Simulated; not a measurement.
# C7H8O, C7H7O: relaxing the atoms

Aim: for C7H8O, C7H7O, 2 runs in a chain (relaxing the atoms).

Computed with an electronic-structure code (DFT PBE0+D3(BJ), Gaussian basis def2-TZVPPD, unless a step's input says otherwise).

### Step 1. The system as given

Bond lengths (14 of 16 bonds, heavy atoms first): O1–C2 1.364 Å, C2–C3 1.389 Å, C3–C4 1.393 Å, C4–C5 1.396 Å, C5–C6 1.402 Å, C6–C7 1.500 Å, C2–C8 1.393 Å, C6–C8 1.402 Å, O1–H9 0.971 Å, C3–H10 1.086 Å, C4–H11 1.087 Å, C5–H12 1.088 Å, C7–H13 1.094 Å, C7–H14 1.095 Å. Angles (14 of 25 angles, heavy atoms first): O1–C2–C3 117.7°, O1–C2–C8 121.4°, C3–C2–C8 120.9°, C2–C3–C4 119.6°, C3–C4–C5 120.0°, C4–C5–C6 120.5°, C5–C6–C7 120.3°, C5–C6–C8 119.2°, C7–C6–C8 120.4°, C2–C8–C6 119.8°, C2–O1–H9 108.5°, C2–C3–H10 120.1°, C4–C3–H10 120.3°, C3–C4–H11 119.9°.

Structure file:

```xyz
16

O    -2.4731   -1.5744   -0.1323
C    -1.4843   -0.6361   -0.0807
C    -1.8617    0.7009   -0.0782
C    -0.8837    1.6917   -0.0189
C     0.4663    1.3382    0.0333
C     0.8493   -0.0100    0.0160
C     2.2985   -0.3869    0.1063
C    -0.1407   -1.0011   -0.0290
H    -2.0624   -2.4541   -0.1299
H    -2.9131    0.9696   -0.1181
H    -1.1730    2.7391   -0.0103
H     1.2184    2.1223    0.0867
H     2.5919   -0.4962    1.1549
H     2.4897   -1.3305   -0.4154
H     2.9306    0.3756   -0.3608
H     0.1472   -2.0481   -0.0235
```

### Step 2. Relaxing the atoms: C7H8O

Contents of input.yaml:

```yaml
relax:
  f_tol: 0.001
  max_steps: 200
crystal:
  periodic: [false, false, false]
  atoms:
    - { symbol: O, position_ang: [-2.47313, -1.57436, -0.13227] }
    - { symbol: C, position_ang: [-1.48433, -0.63615, -0.08069] }
    - { symbol: C, position_ang: [-1.86166, 0.70091, -0.07823] }
    - { symbol: C, position_ang: [-0.88365, 1.69168, -0.01888] }
    - { symbol: C, position_ang: [0.46634, 1.33819, 0.03327] }
    - { symbol: C, position_ang: [0.84931, -0.00997, 0.01599] }
    - { symbol: C, position_ang: [2.29852, -0.38694, 0.1063] }
    - { symbol: C, position_ang: [-0.14071, -1.0011, -0.02896] }
    - { symbol: H, position_ang: [-2.06244, -2.45409, -0.12993] }
    - { symbol: H, position_ang: [-2.91311, 0.96958, -0.11811] }
    - { symbol: H, position_ang: [-1.17297, 2.73905, -0.01035] }
    - { symbol: H, position_ang: [1.21841, 2.12235, 0.08675] }
    - { symbol: H, position_ang: [2.5919, -0.49618, 1.15487] }
    - { symbol: H, position_ang: [2.48974, -1.33055, -0.41545] }
    - { symbol: H, position_ang: [2.93059, 0.37563, -0.3608] }
    - { symbol: H, position_ang: [0.14717, -2.04806, -0.02349] }
basis:
  gaussian: { orbitals: def2-TZVPPD.json }
hamiltonian:
  xc: pbe0
  dispersion: d3bj
```

Started as:

```console
$ dft run input.yaml --threads 8 --pin off --max-ram 16384MiB --backend cpu --events-out ev --progress --plain --runs-dir out
```

Standard output:

```text
Warning: RAYON_NUM_THREADS=8 ignored (pool sized by the plan → 8); use --threads N
The last accepted step is kept in <dir> (removed where the run ends without a failure and the disk answers)
Engine: dft, aarch64-unknown-linux-gnu
Functional definition: PBE0
  parameter a = 0.25
  parameter kappa = 0.804
  parameter beta = 0.06672455060314922
  exchange = (1 - a)*pbe_x(kappa = kappa, mu = beta*pi^2/3) + a*exact_x
  correlation = pbe_c(beta = beta)
1874 factors; their error is unknown
mean field evaluation 1: about -9417.0856 eV, gradient 7.3e1 eV
mean field evaluation 2: about -9413.6587 eV, gradient 8.1e1 eV
mean field evaluation 4: about -9429.0536 eV, gradient 5.6e0 eV
mean field evaluation 8: about -9429.1284 eV, gradient 2.3e-1 eV
mean field evaluation 16: about -9429.1218 eV, gradient 1.5e-2 eV
mean field -9429.12176133 eV, -346.5138334404 hartree, gradient 1.1e-5 eV, S^2 0.000000; 0 other end points of the search recorded, 0 dependent functions left out
the calculation of the forces begins
reference -9429.12180470 eV, -346.5138350343 hartree; 29, 29 occupied and 406, 406 virtual orbitals, 1874 factors
relax step   1: F+E_penalty+E_count = -9429.48395957 eV  Δ(F+E_penalty+E_count) = +0.000e0 eV  max|allowed force component| = 7.368e-1 eV/Å  Δτ_max = 0.0000 Å  (34 SCF iters, accepted)
[... from here on, the SCF cycles and remarks between the steps are left out ...]
relax step   2: F+E_penalty+E_count = -9429.50818752 eV  Δ(F+E_penalty+E_count) = -2.423e-2 eV  max|allowed force component| = 2.511e-1 eV/Å  Δτ_max = 0.0299 Å  (35 SCF iters, accepted)
relax step   3: F+E_penalty+E_count = -9429.51114297 eV  Δ(F+E_penalty+E_count) = -2.955e-3 eV  max|allowed force component| = 6.801e-2 eV/Å  Δτ_max = 0.0108 Å  (34 SCF iters, accepted)
relax step   4: F+E_penalty+E_count = -9429.51154676 eV  Δ(F+E_penalty+E_count) = -4.038e-4 eV  max|allowed force component| = 2.862e-2 eV/Å  Δτ_max = 0.0104 Å  (35 SCF iters, accepted)
relax step   5: F+E_penalty+E_count = -9429.51158657 eV  Δ(F+E_penalty+E_count) = -3.981e-5 eV  max|allowed force component| = 8.396e-3 eV/Å  Δτ_max = 0.0022 Å  (36 SCF iters, accepted)
relax step   6: F+E_penalty+E_count = -9429.51159731 eV  Δ(F+E_penalty+E_count) = -1.074e-5 eV  max|allowed force component| = 3.047e-3 eV/Å  Δτ_max = 0.0024 Å  (36 SCF iters, accepted)
relax step   7: F+E_penalty+E_count = -9429.51161279 eV  Δ(F+E_penalty+E_count) = -1.548e-5 eV  max|allowed force component| = 2.569e-3 eV/Å  Δτ_max = 0.0050 Å  (36 SCF iters, accepted)
relax step   8: F+E_penalty+E_count = -9429.51145318 eV  Δ(F+E_penalty+E_count) = +1.596e-4 eV  max|allowed force component| = 8.071e-2 eV/Å  Δτ_max = 0.0755 Å  (34 SCF iters, rejected (line search))
relax step   9: F+E_penalty+E_count = -9429.51169112 eV  Δ(F+E_penalty+E_count) = -7.833e-5 eV  max|allowed force component| = 9.262e-3 eV/Å  Δτ_max = 0.0299 Å  (35 SCF iters, accepted)
relax step  10: F+E_penalty+E_count = -9429.51174806 eV  Δ(F+E_penalty+E_count) = -5.694e-5 eV  max|allowed force component| = 1.540e-2 eV/Å  Δτ_max = 0.0303 Å  (34 SCF iters, accepted)
relax step  11: F+E_penalty+E_count = -9429.51162903 eV  Δ(F+E_penalty+E_count) = +1.190e-4 eV  max|allowed force component| = 4.495e-2 eV/Å  Δτ_max = 0.0271 Å  (35 SCF iters, rejected (line search))
relax step  12: F+E_penalty+E_count = -9429.51177626 eV  Δ(F+E_penalty+E_count) = -2.820e-5 eV  max|allowed force component| = 1.631e-2 eV/Å  Δτ_max = 0.0122 Å  (34 SCF iters, accepted)
relax step  13: F+E_penalty+E_count = -9429.51178305 eV  Δ(F+E_penalty+E_count) = -6.789e-6 eV  max|allowed force component| = 2.537e-2 eV/Å  Δτ_max = 0.0243 Å  (35 SCF iters, accepted)
relax step  14: F+E_penalty+E_count = -9429.51181488 eV  Δ(F+E_penalty+E_count) = -3.183e-5 eV  max|allowed force component| = 2.548e-2 eV/Å  Δτ_max = 0.0038 Å  (36 SCF iters, accepted)
relax step  15: F+E_penalty+E_count = -9429.51185515 eV  Δ(F+E_penalty+E_count) = -4.027e-5 eV  max|allowed force component| = 4.946e-3 eV/Å  Δτ_max = 0.0058 Å  (36 SCF iters, accepted)
relax step  16: F+E_penalty+E_count = -9429.51178490 eV  Δ(F+E_penalty+E_count) = +7.025e-5 eV  max|allowed force component| = 4.027e-2 eV/Å  Δτ_max = 0.0043 Å  (36 SCF iters, rejected (line search))
relax step  17: F+E_penalty+E_count = -9429.51185925 eV  Δ(F+E_penalty+E_count) = -4.103e-6 eV  max|allowed force component| = 9.240e-4 eV/Å  Δτ_max = 0.0021 Å  (36 SCF iters, accepted)
relax step  18: F+E_penalty+E_count = -9429.51188762 eV  Δ(F+E_penalty+E_count) = -2.837e-5 eV  max|allowed force component| = 1.025e-2 eV/Å  Δτ_max = 0.0232 Å  (35 SCF iters, accepted)
relax step  19: F+E_penalty+E_count = -9429.51189567 eV  Δ(F+E_penalty+E_count) = -8.042e-6 eV  max|allowed force component| = 2.363e-2 eV/Å  Δτ_max = 0.0281 Å  (35 SCF iters, accepted)
relax step  20: F+E_penalty+E_count = -9429.51191538 eV  Δ(F+E_penalty+E_count) = -1.971e-5 eV  max|allowed force component| = 1.352e-2 eV/Å  Δτ_max = 0.0012 Å  (36 SCF iters, accepted)
relax step  21: F+E_penalty+E_count = -9429.51192794 eV  Δ(F+E_penalty+E_count) = -1.256e-5 eV  max|allowed force component| = 6.064e-3 eV/Å  Δτ_max = 0.0035 Å  (36 SCF iters, accepted)
relax step  22: F+E_penalty+E_count = -9429.51193760 eV  Δ(F+E_penalty+E_count) = -9.656e-6 eV  max|allowed force component| = 6.938e-3 eV/Å  Δτ_max = 0.0145 Å  (34 SCF iters, accepted)
relax step  23: F+E_penalty+E_count = -9429.51193859 eV  Δ(F+E_penalty+E_count) = -9.908e-7 eV  max|allowed force component| = 1.927e-2 eV/Å  Δτ_max = 0.0263 Å  (35 SCF iters, accepted)
relax step  24: F+E_penalty+E_count = -9429.51195121 eV  Δ(F+E_penalty+E_count) = -1.262e-5 eV  max|allowed force component| = 1.010e-2 eV/Å  Δτ_max = 0.0042 Å  (36 SCF iters, accepted)
relax step  25: F+E_penalty+E_count = -9429.51195752 eV  Δ(F+E_penalty+E_count) = -6.309e-6 eV  max|allowed force component| = 3.791e-3 eV/Å  Δτ_max = 0.0005 Å  (36 SCF iters, accepted)
relax step  26: F+E_penalty+E_count = -9429.51195983 eV  Δ(F+E_penalty+E_count) = -2.309e-6 eV  max|allowed force component| = 2.837e-3 eV/Å  Δτ_max = 0.0022 Å  (36 SCF iters, accepted)
relax step  27: F+E_penalty+E_count = -9429.51196587 eV  Δ(F+E_penalty+E_count) = -6.046e-6 eV  max|allowed force component| = 3.117e-3 eV/Å  Δτ_max = 0.0105 Å  (34 SCF iters, accepted)
relax step  28: F+E_penalty+E_count = -9429.51193587 eV  Δ(F+E_penalty+E_count) = +3.001e-5 eV  max|allowed force component| = 3.241e-2 eV/Å  Δτ_max = 0.0409 Å  (34 SCF iters, rejected (line search))
relax step  29: F+E_penalty+E_count = -9429.51197477 eV  Δ(F+E_penalty+E_count) = -8.892e-6 eV  max|allowed force component| = 7.998e-3 eV/Å  Δτ_max = 0.0200 Å  (35 SCF iters, accepted)
relax step  30: F+E_penalty+E_count = -9429.51197537 eV  Δ(F+E_penalty+E_count) = -6.059e-7 eV  max|allowed force component| = 1.132e-2 eV/Å  Δτ_max = 0.0140 Å  (35 SCF iters, accepted)
relax step  31: F+E_penalty+E_count = -9429.51197338 eV  Δ(F+E_penalty+E_count) = +1.994e-6 eV  max|allowed force component| = 1.573e-2 eV/Å  Δτ_max = 0.0122 Å  (34 SCF iters, rejected (line search))
relax step  32: F+E_penalty+E_count = -9429.51198139 eV  Δ(F+E_penalty+E_count) = -6.021e-6 eV  max|allowed force component| = 7.839e-3 eV/Å  Δτ_max = 0.0028 Å  (36 SCF iters, accepted)
relax step  33: F+E_penalty+E_count = -9429.51198453 eV  Δ(F+E_penalty+E_count) = -3.136e-6 eV  max|allowed force component| = 5.697e-3 eV/Å  Δτ_max = 0.0030 Å  (36 SCF iters, accepted)
relax step  34: F+E_penalty+E_count = -9429.51198800 eV  Δ(F+E_penalty+E_count) = -3.472e-6 eV  max|allowed force component| = 5.890e-3 eV/Å  Δτ_max = 0.0053 Å  (36 SCF iters, accepted)
relax step  35: F+E_penalty+E_count = -9429.51199347 eV  Δ(F+E_penalty+E_count) = -5.471e-6 eV  max|allowed force component| = 9.666e-3 eV/Å  Δτ_max = 0.0193 Å  (34 SCF iters, accepted)
relax step  36: F+E_penalty+E_count = -9429.51199676 eV  Δ(F+E_penalty+E_count) = -3.290e-6 eV  max|allowed force component| = 7.026e-3 eV/Å  Δτ_max = 0.0019 Å  (36 SCF iters, accepted)
relax step  37: F+E_penalty+E_count = -9429.51200454 eV  Δ(F+E_penalty+E_count) = -7.778e-6 eV  max|allowed force component| = 3.742e-3 eV/Å  Δτ_max = 0.0153 Å  (35 SCF iters, accepted)
relax step  38: F+E_penalty+E_count = -9429.51200592 eV  Δ(F+E_penalty+E_count) = -1.380e-6 eV  max|allowed force component| = 9.060e-3 eV/Å  Δτ_max = 0.0244 Å  (34 SCF iters, accepted)
relax step  39: F+E_penalty+E_count = -9429.51199685 eV  Δ(F+E_penalty+E_count) = +9.068e-6 eV  max|allowed force component| = 1.408e-2 eV/Å  Δτ_max = 0.0189 Å  (35 SCF iters, rejected (line search))
relax step  40: F+E_penalty+E_count = -9429.51201152 eV  Δ(F+E_penalty+E_count) = -5.600e-6 eV  max|allowed force component| = 4.797e-3 eV/Å  Δτ_max = 0.0006 Å  (36 SCF iters, accepted)
relax step  41: F+E_penalty+E_count = -9429.51201277 eV  Δ(F+E_penalty+E_count) = -1.250e-6 eV  max|allowed force component| = 3.700e-3 eV/Å  Δτ_max = 0.0010 Å  (36 SCF iters, accepted)
relax step  42: F+E_penalty+E_count = -9429.51201544 eV  Δ(F+E_penalty+E_count) = -2.671e-6 eV  max|allowed force component| = 2.701e-3 eV/Å  Δτ_max = 0.0092 Å  (34 SCF iters, accepted)
relax step  43: F+E_penalty+E_count = -9429.51201665 eV  Δ(F+E_penalty+E_count) = -1.209e-6 eV  max|allowed force component| = 6.218e-3 eV/Å  Δτ_max = 0.0132 Å  (35 SCF iters, accepted)
relax step  44: F+E_penalty+E_count = -9429.51201866 eV  Δ(F+E_penalty+E_count) = -2.013e-6 eV  max|allowed force component| = 4.662e-3 eV/Å  Δτ_max = 0.0024 Å  (36 SCF iters, accepted)
relax step  45: F+E_penalty+E_count = -9429.51202102 eV  Δ(F+E_penalty+E_count) = -2.362e-6 eV  max|allowed force component| = 2.027e-3 eV/Å  Δτ_max = 0.0049 Å  (36 SCF iters, accepted)
relax step  46: F+E_penalty+E_count = -9429.51202328 eV  Δ(F+E_penalty+E_count) = -2.253e-6 eV  max|allowed force component| = 2.569e-3 eV/Å  Δτ_max = 0.0116 Å  (35 SCF iters, accepted)
relax step  47: F+E_penalty+E_count = -9429.51201595 eV  Δ(F+E_penalty+E_count) = +7.327e-6 eV  max|allowed force component| = 1.457e-2 eV/Å  Δτ_max = 0.0283 Å  (34 SCF iters, rejected (line search))
relax step  48: F+E_penalty+E_count = -9429.51202491 eV  Δ(F+E_penalty+E_count) = -1.629e-6 eV  max|allowed force component| = 5.070e-3 eV/Å  Δτ_max = 0.0138 Å  (34 SCF iters, accepted)
relax step  49: F+E_penalty+E_count = -9429.51202539 eV  Δ(F+E_penalty+E_count) = -4.838e-7 eV  max|allowed force component| = 4.428e-3 eV/Å  Δτ_max = 0.0028 Å  (36 SCF iters, accepted)
relax step  50: F+E_penalty+E_count = -9429.51202627 eV  Δ(F+E_penalty+E_count) = -8.819e-7 eV  max|allowed force component| = 4.182e-3 eV/Å  Δτ_max = 0.0050 Å  (36 SCF iters, accepted)
relax step  51: F+E_penalty+E_count = -9429.51202677 eV  Δ(F+E_penalty+E_count) = -4.967e-7 eV  max|allowed force component| = 4.268e-3 eV/Å  Δτ_max = 0.0075 Å  (34 SCF iters, accepted)
relax step  52: F+E_penalty+E_count = -9429.51202733 eV  Δ(F+E_penalty+E_count) = -5.639e-7 eV  max|allowed force component| = 5.625e-3 eV/Å  Δτ_max = 0.0124 Å  (34 SCF iters, accepted)
relax step  53: F+E_penalty+E_count = -9429.51202804 eV  Δ(F+E_penalty+E_count) = -7.099e-7 eV  max|allowed force component| = 4.262e-3 eV/Å  Δτ_max = 0.0007 Å  (36 SCF iters, accepted)
relax step  54: F+E_penalty+E_count = -9429.51202901 eV  Δ(F+E_penalty+E_count) = -9.638e-7 eV  max|allowed force component| = 3.460e-3 eV/Å  Δτ_max = 0.0019 Å  (36 SCF iters, accepted)
relax step  55: F+E_penalty+E_count = -9429.51202998 eV  Δ(F+E_penalty+E_count) = -9.759e-7 eV  max|allowed force component| = 2.701e-3 eV/Å  Δτ_max = 0.0041 Å  (36 SCF iters, accepted)
relax step  56: F+E_penalty+E_count = -9429.51203129 eV  Δ(F+E_penalty+E_count) = -1.314e-6 eV  max|allowed force component| = 2.105e-3 eV/Å  Δτ_max = 0.0117 Å  (34 SCF iters, accepted)
relax step  57: F+E_penalty+E_count = -9429.51203161 eV  Δ(F+E_penalty+E_count) = -3.102e-7 eV  max|allowed force component| = 2.472e-3 eV/Å  Δτ_max = 0.0048 Å  (36 SCF iters, accepted)
relax step  58: F+E_penalty+E_count = -9429.51203197 eV  Δ(F+E_penalty+E_count) = -3.672e-7 eV  max|allowed force component| = 2.401e-3 eV/Å  Δτ_max = 0.0023 Å  (36 SCF iters, accepted)
relax step  59: F+E_penalty+E_count = -9429.51203240 eV  Δ(F+E_penalty+E_count) = -4.298e-7 eV  max|allowed force component| = 1.653e-3 eV/Å  Δτ_max = 0.0036 Å  (36 SCF iters, accepted)
relax step  60: F+E_penalty+E_count = -9429.51203256 eV  Δ(F+E_penalty+E_count) = -1.616e-7 eV  max|allowed force component| = 4.037e-3 eV/Å  Δτ_max = 0.0102 Å  (35 SCF iters, accepted)
relax step  61: F+E_penalty+E_count = -9429.51203298 eV  Δ(F+E_penalty+E_count) = -4.208e-7 eV  max|allowed force component| = 3.425e-3 eV/Å  Δτ_max = 0.0005 Å  (36 SCF iters, accepted)
relax step  62: F+E_penalty+E_count = -9429.51203324 eV  Δ(F+E_penalty+E_count) = -2.570e-7 eV  max|allowed force component| = 3.049e-3 eV/Å  Δτ_max = 0.0001 Å  (36 SCF iters, accepted)
relax step  63: F+E_penalty+E_count = -9429.51203356 eV  Δ(F+E_penalty+E_count) = -3.232e-7 eV  max|allowed force component| = 5.458e-4 eV/Å  Δτ_max = 0.0003 Å  (36 SCF iters, accepted)
relax step  64: F+E_penalty+E_count = -9429.51203397 eV  Δ(F+E_penalty+E_count) = -4.011e-7 eV  max|allowed force component| = 8.630e-4 eV/Å  Δτ_max = 0.0070 Å  (36 SCF iters, accepted)
relax step  65: F+E_penalty+E_count = -9429.51203412 eV  Δ(F+E_penalty+E_count) = -1.577e-7 eV  max|allowed force component| = 1.987e-3 eV/Å  Δτ_max = 0.0075 Å  (35 SCF iters, accepted)
relax step  66: F+E_penalty+E_count = -9429.51203430 eV  Δ(F+E_penalty+E_count) = -1.768e-7 eV  max|allowed force component| = 1.377e-3 eV/Å  Δτ_max = 0.0000 Å  (36 SCF iters, accepted)
relax step  67: F+E_penalty+E_count = -9429.51203443 eV  Δ(F+E_penalty+E_count) = -1.305e-7 eV  max|allowed force component| = 1.615e-4 eV/Å  Δτ_max = 0.0002 Å  (36 SCF iters, accepted)
1874 factors; their error is unknown
mean field -9429.14919222 eV, -346.5148415072 hartree, gradient 1.1e-5 eV, S^2 0.000000; 1 other end points of the search recorded, 0 dependent functions left out
the calculation of the forces begins
reference -9429.14923530 eV, -346.5148430903 hartree; 29, 29 occupied and 406, 406 virtual orbitals, 1874 factors
Total energy: -9429.51207751 eV, -346.5281772956 hartree
Atom 0 at    -2.468258    -1.567701    -0.057110 Å, force    -0.000153     0.000016     0.000015 eV/Å
Atom 1 at    -1.481839    -0.634420    -0.042837 Å, force    -0.000105    -0.000161    -0.000054 eV/Å
Atom 2 at    -1.860637     0.702142    -0.094740 Å, force     0.000047     0.000032     0.000067 eV/Å
Atom 3 at    -0.881176     1.677549    -0.082337 Å, force    -0.000034    -0.000006    -0.000055 eV/Å
Atom 4 at     0.464234     1.338182    -0.019033 Å, force     0.000043     0.000010     0.000046 eV/Å
Atom 5 at     0.848699     0.004247     0.033316 Å, force     0.000036    -0.000034    -0.000043 eV/Å
Atom 6 at     2.293897    -0.385587     0.104656 Å, force     0.000143     0.000068    -0.000018 eV/Å
Atom 7 at    -0.138940    -0.977316     0.020469 Å, force     0.000134     0.000078     0.000040 eV/Å
Atom 8 at    -2.077891    -2.442768    -0.017329 Å, force    -0.000012    -0.000028    -0.000012 eV/Å
Atom 9 at    -2.912371     0.952631    -0.144118 Å, force     0.000006     0.000022     0.000004 eV/Å
Atom 10 at    -1.170472     2.720979    -0.122969 Å, force     0.000004    -0.000024    -0.000031 eV/Å
Atom 11 at     1.220223     2.114315    -0.010423 Å, force    -0.000033     0.000008     0.000024 eV/Å
Atom 12 at     2.508500    -0.937539     1.023071 Å, force    -0.000058    -0.000011     0.000039 eV/Å
Atom 13 at     2.570997    -1.030426    -0.732721 Å, force    -0.000041     0.000006    -0.000050 eV/Å
Atom 14 at     2.940196     0.491622     0.081803 Å, force     0.000046     0.000002     0.000017 eV/Å
Atom 15 at     0.144817    -2.025920     0.060322 Å, force    -0.000023     0.000025     0.000010 eV/Å
Dipole moment:     0.264403    -0.210541     0.017130 e Å
```

Wall time 12 min (8 threads of Arm Neoverse V1, shared host); peak memory 2.3 GiB.

Relaxation path:

| step | energy from step 1 (eV) | largest force component (eV/Å) |
| --- | --- | --- |
| 1 | 0.0000 | 0.7368 |
| 2 | -0.0242 | 0.2511 |
| 3 | -0.0272 | 0.0680 |
| 4 | -0.0276 | 0.0286 |
| 5 | -0.0276 | 0.0084 |
| 6 | -0.0276 | 0.0030 |
| 7 | -0.0277 | 0.0026 |
| 8 | -0.0275 | 0.0807 |
| 9 | -0.0277 | 0.0093 |
| 10 | -0.0278 | 0.0154 |
| 11 | -0.0277 | 0.0450 |
| 12 | -0.0278 | 0.0163 |
| 13 | -0.0278 | 0.0254 |
| 14 | -0.0279 | 0.0255 |
| 15 | -0.0279 | 0.0049 |
| 16 | -0.0278 | 0.0403 |
| 17 | -0.0279 | 0.0009 |
| 18 | -0.0279 | 0.0103 |
| 19 | -0.0279 | 0.0236 |
| 20 | -0.0280 | 0.0135 |
| 21 | -0.0280 | 0.0061 |
| 22 | -0.0280 | 0.0069 |
| 23 | -0.0280 | 0.0193 |
| 24 | -0.0280 | 0.0101 |
| 25 | -0.0280 | 0.0038 |
| 26 | -0.0280 | 0.0028 |
| 27 | -0.0280 | 0.0031 |
| 28 | -0.0280 | 0.0324 |
| 29 | -0.0280 | 0.0080 |
| 30 | -0.0280 | 0.0113 |
| 31 | -0.0280 | 0.0157 |
| 32 | -0.0280 | 0.0078 |
| 33 | -0.0280 | 0.0057 |
| 34 | -0.0280 | 0.0059 |
| 35 | -0.0280 | 0.0097 |
| 36 | -0.0280 | 0.0070 |
| 37 | -0.0280 | 0.0037 |
| 38 | -0.0280 | 0.0091 |
| 39 | -0.0280 | 0.0141 |
| 40 | -0.0281 | 0.0048 |
| 41 | -0.0281 | 0.0037 |
| 42 | -0.0281 | 0.0027 |
| 43 | -0.0281 | 0.0062 |
| 44 | -0.0281 | 0.0047 |
| 45 | -0.0281 | 0.0020 |
| 46 | -0.0281 | 0.0026 |
| 47 | -0.0281 | 0.0146 |
| 48 | -0.0281 | 0.0051 |
| 49 | -0.0281 | 0.0044 |
| 50 | -0.0281 | 0.0042 |
| 51 | -0.0281 | 0.0043 |
| 52 | -0.0281 | 0.0056 |
| 53 | -0.0281 | 0.0043 |
| 54 | -0.0281 | 0.0035 |
| 55 | -0.0281 | 0.0027 |
| 56 | -0.0281 | 0.0021 |
| 57 | -0.0281 | 0.0025 |
| 58 | -0.0281 | 0.0024 |
| 59 | -0.0281 | 0.0017 |
| 60 | -0.0281 | 0.0040 |
| 61 | -0.0281 | 0.0034 |
| 62 | -0.0281 | 0.0030 |
| 63 | -0.0281 | 0.0005 |
| 64 | -0.0281 | 0.0009 |
| 65 | -0.0281 | 0.0020 |
| 66 | -0.0281 | 0.0014 |
| 67 | -0.0281 | 0.0002 |

Step 1 is the start. Steps 8, 11, 16, 28, 31, 39, 47 were tried and not accepted.

Before: Bond lengths (14 of 16 bonds, heavy atoms first): O1–C2 1.364 Å, C2–C3 1.389 Å, C3–C4 1.393 Å, C4–C5 1.396 Å, C5–C6 1.402 Å, C6–C7 1.500 Å, C2–C8 1.393 Å, C6–C8 1.402 Å, O1–H9 0.971 Å, C3–H10 1.086 Å, C4–H11 1.087 Å, C5–H12 1.088 Å, C7–H13 1.094 Å, C7–H14 1.095 Å. Angles (14 of 25 angles, heavy atoms first): O1–C2–C3 117.7°, O1–C2–C8 121.4°, C3–C2–C8 120.9°, C2–C3–C4 119.6°, C3–C4–C5 120.0°, C4–C5–C6 120.5°, C5–C6–C7 120.3°, C5–C6–C8 119.2°, C7–C6–C8 120.4°, C2–C8–C6 119.8°, C2–O1–H9 108.5°, C2–C3–H10 120.1°, C4–C3–H10 120.3°, C3–C4–H11 119.9°.

After: Bond lengths (14 of 16 bonds, heavy atoms first): O1–C2 1.358 Å, C2–C3 1.390 Å, C3–C4 1.382 Å, C4–C5 1.389 Å, C5–C6 1.389 Å, C6–C7 1.499 Å, C2–C8 1.387 Å, C6–C8 1.393 Å, O1–H9 0.959 Å, C3–H10 1.082 Å, C4–H11 1.084 Å, C5–H12 1.084 Å, C7–H13 1.093 Å, C7–H14 1.093 Å. Angles (14 of 25 angles, heavy atoms first): O1–C2–C3 117.5°, O1–C2–C8 122.3°, C3–C2–C8 120.2°, C2–C3–C4 119.0°, C3–C4–C5 121.0°, C4–C5–C6 120.3°, C5–C6–C7 121.2°, C5–C6–C8 118.7°, C7–C6–C8 120.1°, C2–C8–C6 120.8°, C2–O1–H9 109.3°, C2–C3–H10 119.3°, C4–C3–H10 121.7°, C3–C4–H11 119.3°.

(Part 1 of 2 ends here.)
